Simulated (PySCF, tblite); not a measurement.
# C4H7BrOSi2: geometry, infrared bands and NMR shifts

Wanted: the infrared bands and NMR shifts of C4H7BrOSi2 (`O=C1C=C[SiH2][C@@H](Br)[SiH2]1`), by calculation.

Programs: tblite 0.8.0 and PySCF 2.14.0, with density-fitted response routines of our own. Each step states its level of theory. These are calculated values for one molecule in the gas phase, unless marked as measured. Atoms are numbered from 0 throughout.

## Step 1: Starting geometry

15 atoms, charge 0, multiplicity 1; geometry from: force field or distance geometry start.

Bonds of the start (Å): O0–C1 1.26, C1–C2 1.45, C2–C3 1.31, C3–Si4 1.82, Si4–C5 1.86, C5–Br6 1.90, C5–Si7 1.90, Si7–C1 1.83, C2–H8 1.10, C3–H9 1.09, Si4–H10 1.49, Si4–H11 1.48, C5–H12 1.12, Si7–H13 1.45, Si7–H14 1.46.

## Step 2: Geometry optimisation with GFN2-xTB

Job settings and geometry (Å):

```
{"job": {"kind": "relax", "xc": "GFN2-xTB", "basis": "xTB"}, "charge": 0, "multiplicity": 1}
O      1.267700     2.241600     1.282500
C      0.906700     1.087600     0.930100
C      1.849300     0.157900     0.327700
C      1.458100    -0.706500    -0.568300
Si    -0.244600    -0.947800    -1.166200
C     -1.466300     0.309000    -0.535700
Br    -3.283100    -0.230700    -0.615600
Si    -0.817500     0.552800     1.234300
H      2.911300     0.184200     0.601500
H      2.224300    -1.374200    -0.970400
H     -0.709200    -2.271200    -0.666000
H     -0.334000    -1.067200    -2.642500
H     -1.284200     1.300500    -1.020600
H     -1.600800     1.545900     1.936900
H     -0.882300    -0.774000     1.850400
```

Command:

```sh
$ OMP_NUM_THREADS=1 python probes_run.py task.json out
```

One launch serves the whole session: the jobs run in the order shown.

The log of the run:

```text
step      E/eV     max force
  0    -643.58632    4.030
  1    -643.80351    3.902
  2    -643.93308    0.753
  3    -643.97230    0.612
  4    -644.02597    0.419
  5    -644.04116    0.311
  6    -644.05265    0.230
  7    -644.05812    0.197
  8    -644.06285    0.185
  9    -644.06834    0.164
 10    -644.07377    0.223
 11    -644.07794    0.211
 12    -644.08148    0.157
 13    -644.08545    0.175
 14    -644.08947    0.186
 15    -644.09236    0.130
 16    -644.09411    0.101
 17    -644.09570    0.115
 18    -644.09784    0.172
 19    -644.10052    0.205
 20    -644.10308    0.147
 21    -644.10486    0.100
 22    -644.10614    0.098
 23    -644.10764    0.155
 24    -644.10962    0.189
 25    -644.11184    0.151
 26    -644.11390    0.118
 27    -644.11543    0.095
 28    -644.11633    0.080
 29    -644.11694    0.061
 30    -644.11752    0.062
 31    -644.11823    0.094
 32    -644.11908    0.093
 33    -644.12001    0.088
 34    -644.12107    0.114
 35    -644.12246    0.158
 36    -644.12412    0.155
 37    -644.12558    0.118
 38    -644.12654    0.070
 39    -644.12726    0.079
 40    -644.12819    0.096
 41    -644.12962    0.135
 42    -644.13119    0.126
 43    -644.13211    0.170
 44    -644.13272    0.137
 45    -644.13324    0.080
 46    -644.13388    0.060
 47    -644.13440    0.056
 48    -644.13486    0.041
 49    -644.13515    0.042
 50    -644.13538    0.035
 51    -644.13561    0.037
 52    -644.13580    0.035
 53    -644.13596    0.026
 54    -644.13610    0.034
 55    -644.13624    0.035
 56    -644.13638    0.032
 57    -644.13650    0.028
 58    -644.13661    0.029
 59    -644.13668    0.024
 60    -644.13674    0.020
 61    -644.13679    0.021
 62    -644.13686    0.019
 63    -644.13693    0.030
 64    -644.13700    0.038
 65    -644.13710    0.039
 66    -644.13721    0.030
 67    -644.13733    0.022
 68    -644.13741    0.019
 69    -644.13748    0.025
 70    -644.13756    0.034
 71    -644.13773    0.040
 72    -644.13799    0.061
 73    -644.13824    0.041
 74    -644.13842    0.109
 75    -644.13859    0.047
 76    -644.13882    0.037
 77    -644.13910    0.071
 78    -644.13953    0.095
 79    -644.13987    0.077
 80    -644.14010    0.036
 81    -644.14026    0.039
 82    -644.14046    0.045
 83    -644.14066    0.044
 84    -644.14083    0.035
 85    -644.14098    0.035
 86    -644.14113    0.034
 87    -644.14127    0.068
 88    -644.14137    0.040
 89    -644.14143    0.023
 90    -644.14144    0.015
 91    -644.14147    0.013
 92    -644.14150    0.012
 93    -644.14153    0.012
 94    -644.14156    0.011
 95    -644.14159    0.008
```

The steps of the relaxation: (not every step is listed)

```tsv
step	energy from step 0 (eV)	largest force (eV/Å)
0	0.0000	4.0300
1	-0.2172	3.9018
2	-0.3468	0.7527
3	-0.3860	0.6121
4	-0.4397	0.4186
5	-0.4548	0.3106
6	-0.4663	0.2304
7	-0.4718	0.1972
8	-0.4765	0.1848
16	-0.5078	0.1009
24	-0.5233	0.1892
32	-0.5328	0.0934
40	-0.5419	0.0959
48	-0.5485	0.0406
56	-0.5501	0.0321
64	-0.5507	0.0378
72	-0.5517	0.0610
80	-0.5538	0.0364
88	-0.5551	0.0398
90	-0.5551	0.0151
91	-0.5552	0.0132
92	-0.5552	0.0122
93	-0.5552	0.0120
94	-0.5552	0.0110
95	-0.5553	0.0083
```

Distances of close pairs at the start and the end, largest changes first:

```tsv
bond	before (Å)	after (Å)	change (Å)
C1–Si7	1.831	1.921	+0.091
C5–Br6	1.897	1.974	+0.077
C3–Si4	1.821	1.886	+0.065
Si4–C5	1.863	1.906	+0.044
O0–C1	1.259	1.218	-0.041
C2–C3	1.305	1.336	+0.031
C5–H12	1.119	1.090	-0.029
Si4–H10	1.489	1.465	-0.025
```

The end geometry stands in the next job.

## Step 3: Vibrational analysis with GFN2-xTB

Job settings and geometry (Å):

```
{"job": {"kind": "ir", "xc": "GFN2-xTB", "basis": "xTB"}, "charge": 0, "multiplicity": 1}
O      1.488462     1.731691     1.965591
C      0.994815     0.942539     1.179540
C      1.862947     0.202716     0.246431
C      1.475882    -0.625586    -0.727490
Si    -0.270294    -1.130816    -1.229467
C     -1.399624     0.240518    -0.538269
Br    -3.282919    -0.349168    -0.591881
Si    -0.909041     0.691355     1.245767
H      2.919280     0.400091     0.408466
H      2.264581    -1.078900    -1.315971
H     -0.618784    -2.411326    -0.610089
H     -0.390223    -1.198033    -2.688199
H     -1.379773     1.118396    -1.183543
H     -1.560522     1.919225     1.692889
H     -1.199202    -0.444712     2.124313
```

The log of the run:

```text
mode    cm-1     km/mol
  1      35.1      5.34
  2      60.2      2.37
  3     115.4      3.76
  4     163.2      0.14
  5     204.4      2.32
  6     222.2      3.97
  7     262.9      8.46
  8     341.0     21.61
  9     393.5     10.87
 10     448.0     19.45
 11     459.4      8.65
 12     540.5      2.64
 13     566.5     13.70
 14     572.2     17.74
 15     584.8    124.79
 16     624.9     45.22
 17     652.4     63.47
 18     683.5     45.32
 19     720.1     45.89
 20     751.5     99.77
 21     755.2    243.36
 22     766.4    319.18
 23     780.2    160.94
 24     819.1     35.40
 25     958.9      1.06
 26    1043.4     41.67
 27    1081.6      9.34
 28    1135.7      9.00
 29    1229.8     40.75
 30    1326.9      5.11
 31    1625.5     29.57
 32    1670.8    252.64
 33    2253.6     70.07
 34    2263.6    395.99
 35    2270.2    191.08
 36    2307.3    217.54
 37    2956.8      8.51
 38    3005.1     24.53
 39    3035.6     45.18
```

Which atoms move in the most intense modes:

```tsv
cm⁻¹	km/mol	atoms
585	124.8	C5 36 %, C1 11 %
755	243.4	H14 25 %, H13 20 %, H10 14 %
766	319.2	H11 25 %, H10 23 %, Si4 16 %
780	160.9	H11 23 %, H10 16 %, Si4 14 %, C5 13 %
1671	252.6	C1 53 %, O0 39 %
2264	396.0	H14 54 %, H11 41 %
2270	191.1	H10 72 %, H11 19 %
2307	217.5	H13 96 %
```

## Step 4: Nuclear shieldings: PBE0/pcSseg-1

Settings changed since step 3:

```diff
@@ -1,2 +1,2 @@
-{"job": {"kind": "ir", "xc": "GFN2-xTB", "basis": "xTB"}, "charge": 0, "multiplicity": 1}
+{"job": {"kind": "nmr", "xc": "PBE0", "basis": "pcSseg-1"}, "charge": 0, "multiplicity": 1}
 O      1.488462     1.731691     1.965591
```

Level: GIAO PBE0/pcSseg-1 NMR shielding, non-relativistic, gas phase.

The log of the run:

```text
coarse grid: 63360 points
cycle   1  E = -3383.7207415276  dE = -2.513e-01  |g| = 1.014e+00  |ddm| = 3.859e+00
cycle   2  E = -3383.2235877019  dE =  4.972e-01  |g| = 1.746e+00  |ddm| = 2.808e+00
cycle   3  E = -3383.8138685522  dE = -5.903e-01  |g| = 4.152e-01  |ddm| = 2.564e+00
cycle   4  E = -3383.8455377456  dE = -3.167e-02  |g| = 1.110e-01  |ddm| = 4.329e-01
cycle   5  E = -3383.8476795078  dE = -2.142e-03  |g| = 5.102e-02  |ddm| = 1.476e-01
cycle   6  E = -3383.8483543486  dE = -6.748e-04  |g| = 1.541e-02  |ddm| = 5.844e-02
cycle   7  E = -3383.8484150993  dE = -6.075e-05  |g| = 4.159e-03  |ddm| = 1.768e-02
cycle   8  E = -3383.8484189799  dE = -3.881e-06  |g| = 1.492e-03  |ddm| = 5.632e-03
final grid: 130576 points
cycle   9  E = -3383.8483956049  dE =  1.325e-06  |g| = 2.842e-03  |ddm| = 4.688e-03
cycle  10  E = -3383.8483898878  dE =  5.717e-06  |g| = 5.772e-03  |ddm| = 7.716e-03
cycle  11  E = -3383.8483975054  dE = -7.618e-06  |g| = 4.907e-04  |ddm| = 5.310e-03
cycle  12  E = -3383.8483975624  dE = -5.697e-08  |g| = 4.695e-05  |ddm| = 4.632e-04
cycle  13  E = -3383.8483975627  dE = -3.920e-10  |g| = 1.303e-05  |ddm| = 5.016e-05
converged SCF energy = -3383.8483975627

GIAO shielding tensors (ppm)
atom      isotropic    diamagn.    paramagn.     s11        s22        s33       span
  0 O     -561.273     397.070    -958.343  -1537.283   -494.879    348.343   1885.625
  1 C      -49.428     253.432    -302.860   -150.261    -90.462     92.440    242.701
  2 C       26.335     251.932    -225.597    -83.976     35.226    127.754    211.730
  3 C       36.163     263.227    -227.065    -93.872     27.223    175.137    269.010
  4 Si     398.285     880.442    -482.158    363.614    390.110    441.130     77.516
  5 C      168.555     256.791     -88.236    146.266    154.119    205.280     59.014
  6 Br    2316.593    3121.189    -804.595   1915.778   1984.677   3049.324   1133.546
  7 Si     406.571     880.277    -473.706    357.605    404.040    458.069    100.463
  8 H       24.773      30.118      -5.345     22.120     23.595     28.604      6.484
  9 H       24.352      29.227      -4.875     20.740     23.714     28.601      7.861
 10 H       26.945      28.577      -1.632     23.447     26.147     31.242      7.794
 11 H       26.891      28.553      -1.662     22.886     25.267     32.520      9.634
 12 H       28.890      31.316      -2.426     22.547     27.808     36.316     13.768
 13 H       27.241      28.817      -1.576     23.063     25.659     33.002      9.939
 14 H       27.262      28.762      -1.500     24.337     26.096     31.354      7.017
```

It took 80 s on 1 thread of Arm Neoverse N1, shared host; peak memory 1 GiB.

Shifts follow as δ = σ(reference) − σ, with reference shieldings (ppm) from runs at the same level and on the same kind of geometry: 1H TMS 31.72, 13C TMS 186.9, 29Si TMS 349.2, 17O H2O 336.1, 79Br HBr 2622. The references are single molecules in the gas phase, so shifts against H2O, NH3, PH3, H3PO4 or CFCl3 are not on the usual liquid scales and can be off by tens of ppm.

```tsv
atoms	environment	σ (ppm)	δ (ppm)	δ scaled to CDCl3
C1	carbonyl carbon	-49.4	236.4	228.8
C2	α carbon of a C=C–C=O unit	26.3	160.6	154.8
C3	β carbon of a C=C–C=O unit	36.2	150.8	145.2
C5	sp3 CH bonded to Br and 2 Si	168.6	18.4	1.2
H9	hydrogen on a β carbon of a C=C–C=O unit	24.35	7.37	7.05
H8	hydrogen on an α carbon of a C=C–C=O unit	24.77	6.94	6.65
H11	hydrogen on a silicon bonded to 2 C, in a 6-membered ring	26.89	4.83	–
H10	hydrogen on a silicon bonded to 2 C, in a 6-membered ring	26.95	4.77	–
H13	hydrogen on a silicon bonded to 2 C, in a 6-membered ring	27.24	4.48	–
H14	hydrogen on a silicon bonded to 2 C, in a 6-membered ring	27.26	4.45	–
H12	hydrogen on an sp3 CH bonded to Br and 2 Si	28.89	2.83	2.77
O0	carbonyl oxygen	-561.3	897.4	–
Si4	silicon bonded to 2 C, 2 H, in a 6-membered ring	398.3	-49.1	–
Si7	silicon bonded to 2 C, 2 H, in a 6-membered ring	406.6	-57.4	–
Br6	bromine bonded to C	2317	305	–
```

The scaled column applies a straight-line fit of computed shieldings to shifts measured in CDCl3, with any fitted terms for Cl, Br or S neighbours (root-mean-square error 0.16 ppm for H, 1.9 ppm for C).

The run also stored atomic charges by several schemes (e):

```tsv
atoms	Mulliken	IAO	Hirshfeld	ESP fit
O0	-0.35	-0.39	-0.22	-0.48
C1	0.01	0.11	0.06	0.57
C2	-0.12	-0.16	-0.05	-0.32
C3	-0.39	-0.40	-0.11	-0.22
Si4	0.75	0.77	0.33	0.40
C5	-0.78	-0.70	-0.19	-0.66
Br6	-0.14	-0.06	-0.04	-0.04
Si7	0.70	0.72	0.32	0.30
```

Mayer bond orders: O0–C1 1.87, C1–C2 1.01, C2–C3 1.84, C3–Si4 0.85, Si4–C5 0.83, C5–Br6 0.98, C5–Si7 0.82, Si7–C1 0.81.

Ring of atoms C1, C2, C3, Si4, C5, Si7: NICS(0) 2.4, NICS(1) -0.6, NICS(1)zz 3.2 ppm (means of both faces).

## Step 5: Summary of results

```
                                 quantity                                         value
strongest single infrared mode (GFN2-xTB)                         2264 cm⁻¹, 396 km/mol
             zero-point energy (GFN2-xTB)                                 56.7 kcal/mol
   13C shifts against TMS (PBE0/pcSseg-1)                 236.4, 160.6, 150.8, 18.4 ppm
    1H shifts against TMS (PBE0/pcSseg-1)  7.37, 6.94, 4.83, 4.77, 4.48, 4.45, 2.83 ppm
   17O shifts against H2O (PBE0/pcSseg-1)                                     897.4 ppm
  29Si shifts against TMS (PBE0/pcSseg-1)                              -49.1, -57.4 ppm
  79Br shifts against HBr (PBE0/pcSseg-1)                                       305 ppm
```

**Reading.** Over 95 steps the energy fell by 0.555 eV; of the close pairs, C1–Si7 changed most, 1.831 to 1.921 Å. All 39 modes are real, so the xTB geometry is a minimum. The strongest single mode, at 2264 cm⁻¹, moves mainly H14 and H11. Unscaled tight-binding wavenumbers are off by several per cent, some by more. Its intensities can rank the bands wrongly. C5 stands next to heavy halogen, whose spin-orbit shielding this run leaves out, so the computed shift lies too far downfield, most of all for carbon beside Br or I. The most deshielded hydrogen is H9 (hydrogen on a β carbon of a C=C–C=O unit), at 7.37 ppm: olefinic region. At PBE0/pcSseg-1: The widest tensor belongs to O0: span 1886 ppm, with a paramagnetic part of -958 ppm. Spin-orbit coupling is left out, which matters for shieldings and couplings at and beside the heavy atoms.
